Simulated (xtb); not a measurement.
# GFN0-xTB run of C4H7B (SMILES BC1=C(C)C1)

What is the vertical singlet–triplet gap of C4H7B at GFN0-xTB? 

The results are computed with xtb 6.7.1.

10 further runs of the same task are left out: 10 set aside as unsound or not needed.

## 1. The molecule

The species is C4H7B (12 atoms), meant as a singlet with charge 0. SMILES: `BC1=C(C)C1`. The shape is that of a GFN2-xTB optimisation.

Bond lengths: B1–C2 1.504 Å, C2–C3 1.323 Å, C3–C4 1.463 Å, C2–C5 1.522 Å, C3–C5 1.485 Å, B1–H6 1.172 Å, B1–H7 1.171 Å, C4–H8 1.091 Å, C4–H9 1.089 Å, C4–H10 1.091 Å, C5–H11 1.085 Å, C5–H12 1.085 Å. Some angles: B1–C2–C3 151.1°, B1–C2–C5 146.4°, C3–C2–C5 62.4°, C2–C3–C4 151.6°, C2–C3–C5 65.4°, C4–C3–C5 143.0°, C2–C5–C3 52.2°, C2–B1–H6 119.1°, C2–B1–H7 120.5°, C3–C4–H8 109.7°.

## 2. Energy and forces at GFN0-xTB

.CHRG

```
0
```

.UHF

```
0
```

mol.coord

```
$coord
     -0.285783281827      3.654144509928     -2.123390759936  b
     -0.381819163481      0.980371016195     -1.164279162643  c
      0.135984691928     -0.742265524492      0.570810673204  c
      1.221821323138     -1.500404748430      2.998711900862  c
     -1.247219242253     -1.716627211610     -1.666965209055  c
      0.711916522930      5.204456925309     -0.896712840657  h
     -1.195081698475      4.181699352139     -4.069808668300  h
      0.301127857959     -0.465930873288      4.525875171217  h
      1.000496599422     -3.520068441385      3.322233013398  h
      3.225554624862     -1.018845840092      3.048657362336  h
     -0.253563451402     -2.860742996503     -3.048090444499  h
     -3.233415885541     -2.195786167770     -1.497022138667  h
$end
```

The run is started by

```bash
xtb mol.coord --grad --gfn 0 > mol.out 2> xtb.err
```

Log:

```text
* xtb version 6.7.1
[...]
          :  # basis functions                  34          :
[...]
          :  # electrons                        26          :
[...]
 Zeroth order Hamiltonian       ...        0 min,  0.000 sec ( 11.244%)
[...]
         ::                     SUMMARY                     ::
         :::::::::::::::::::::::::::::::::::::::::::::::::::::
         :: total energy             -13.578582692105 Eh    ::
         :: gradient norm              0.016697459099 Eh/a0 ::
         :: HOMO-LUMO gap              3.492471604264 eV    ::
         ::.................................................::
         :: H0 energy                -13.798155903149 Eh    ::
         :: repulsion energy           0.247092483097 Eh    ::
         :: electrostat energy        -0.012304729483 Eh    ::
         :: -> Gsolv                   0.000000000000 Eh    ::
         ::    -> Gsasa                0.000000000000 Eh    ::
         ::    -> Gshift               0.000000000000 Eh    ::
         :: dispersion energy         -0.002792767109 Eh    ::
         :: short-range corr.         -0.012421775461 Eh    ::
         :: add. restraining           0.000000000000 Eh    ::
         :: total charge              -0.000000000000 e     ::
         :::::::::::::::::::::::::::::::::::::::::::::::::::::
[...]
        13        2.0000           -0.4273364             -11.6284 (HOMO)
        14                         -0.2989905              -8.1359 (LUMO)
[...]
     #   Z          covCN         q      C6AA      α(0)
     1   5 b        2.782    -0.130    40.664    10.397
     2   6 c        2.861    -0.034    30.424     9.012
     3   6 c        2.937     0.015    29.176     8.831
     4   6 c        3.752    -0.353    31.383     8.084
     5   6 c        3.803    -0.162    26.444     7.411
     6   1 h        0.938     0.071     2.074     2.251
     7   1 h        0.939     0.070     2.081     2.255
     8   1 h        0.924     0.119     1.625     1.993
     9   1 h        0.925     0.118     1.627     1.995
    10   1 h        0.924     0.119     1.624     1.993
    11   1 h        0.925     0.084     1.938     2.177
    12   1 h        0.925     0.084     1.938     2.177
[...]
          | TOTAL ENERGY              -13.578582692105 Eh   |
          | GRADIENT NORM               0.016697459099 Eh/α |
          | HOMO-LUMO GAP               3.492471604264 eV   |
           -------------------------------------------------
[...]
```

Standard error:

```text
normal termination of xtb
```

Run time: 0.047 s. Hardware: 1 thread of Intel Xeon Platinum 8259CL at 2.50GHz (Skylake/Cascade Lake), shared host.

## 3. The triplet

coord

```
$coord
     -0.285783281827      3.654144509928     -2.123390759936  b
     -0.381819163481      0.980371016195     -1.164279162643  c
      0.135984691928     -0.742265524492      0.570810673204  c
      1.221821323138     -1.500404748430      2.998711900862  c
     -1.247219242253     -1.716627211610     -1.666965209055  c
      0.711916522930      5.204456925309     -0.896712840657  h
     -1.195081698475      4.181699352139     -4.069808668300  h
      0.301127857959     -0.465930873288      4.525875171217  h
      1.000496599422     -3.520068441385      3.322233013398  h
      3.225554624862     -1.018845840092      3.048657362336  h
     -0.253563451402     -2.860742996503     -3.048090444499  h
     -3.233415885541     -2.195786167770     -1.497022138667  h
$end
```

The run is started by

```bash
xtb --gfn 0 --grad -c 0 --uhf 2 -- coord > coord.out
```

Log:

```text
* xtb version 6.7.1
[...]
          :  # basis functions                  34          :
[...]
          :  # electrons                        26          :
[...]
 Zeroth order Hamiltonian       ...        0 min,  0.000 sec ( 11.825%)
[...]
         ::                     SUMMARY                     ::
         :::::::::::::::::::::::::::::::::::::::::::::::::::::
         :: total energy             -13.450252931651 Eh    ::
         :: gradient norm              0.155697799571 Eh/a0 ::
         :: HOMO-LUMO gap              3.186730639426 eV    ::
         ::.................................................::
         :: H0 energy                -13.669826142695 Eh    ::
         :: repulsion energy           0.247092483097 Eh    ::
         :: electrostat energy        -0.012304729483 Eh    ::
         :: -> Gsolv                   0.000000000000 Eh    ::
         ::    -> Gsasa                0.000000000000 Eh    ::
         ::    -> Gshift               0.000000000000 Eh    ::
         :: dispersion energy         -0.002792767109 Eh    ::
         :: short-range corr.         -0.012421775461 Eh    ::
         :: add. restraining           0.000000000000 Eh    ::
         :: total charge              -0.000000000000 e     ::
         :::::::::::::::::::::::::::::::::::::::::::::::::::::
[...]
        14        1.0000           -0.2989905              -8.1359 (HOMO)
        15                         -0.1818803              -4.9492 (LUMO)
[...]
     #   Z          covCN         q      C6AA      α(0)
     1   5 b        2.782    -0.130    40.664    10.397
     2   6 c        2.861    -0.034    30.424     9.012
     3   6 c        2.937     0.015    29.176     8.831
     4   6 c        3.752    -0.353    31.383     8.084
     5   6 c        3.803    -0.162    26.444     7.411
     6   1 h        0.938     0.071     2.074     2.251
     7   1 h        0.939     0.070     2.081     2.255
     8   1 h        0.924     0.119     1.625     1.993
     9   1 h        0.925     0.118     1.627     1.995
    10   1 h        0.924     0.119     1.624     1.993
    11   1 h        0.925     0.084     1.938     2.177
    12   1 h        0.925     0.084     1.938     2.177
[...]
          | TOTAL ENERGY              -13.450252931651 Eh   |
          | GRADIENT NORM               0.155697799571 Eh/α |
          | HOMO-LUMO GAP               3.186730639426 eV   |
           -------------------------------------------------
[...]
```

Standard error:

```text
normal termination of xtb
```

It took 0.043 s on 1 thread of Intel Xeon Platinum 8259CL at 2.50GHz (Skylake/Cascade Lake), shared host.

## 4. Outcome

At GFN0-xTB:

```
                                        quantity         value
                           singlet: total energy  -13.57858 Eh
                          singlet: dipole moment        2.59 D
                            singlet: HOMO energy     -11.63 eV
                            singlet: LUMO energy      -8.14 eV
                          singlet: HOMO–LUMO gap       3.49 eV
                      singlet: dispersion energy  -7.33 kJ/mol
               singlet: largest force on an atom    0.588 eV/Å
         singlet: mean polarisability (D4 model)    58.6 bohr³
                           triplet: total energy  -13.45025 Eh
                          triplet: dipole moment        4.91 D
            triplet: HOMO energy (partly filled)      -8.14 eV
                            triplet: LUMO energy      -4.95 eV
                      triplet: dispersion energy  -7.33 kJ/mol
               triplet: largest force on an atom    5.653 eV/Å
         triplet: mean polarisability (D4 model)    58.6 bohr³
vertical energy of the triplet above the singlet      3.492 eV
```

What this shows: The method runs without spin polarisation, so open shells lack the exchange term that lowers high spin: such gaps come out too high and can have the wrong sign. The largest force (singlet) is 0.59 eV/Å: the shape isn't a stationary point for this species at this level. At this shape the triplet lies 3.49 eV (81 kcal/mol) above the singlet.
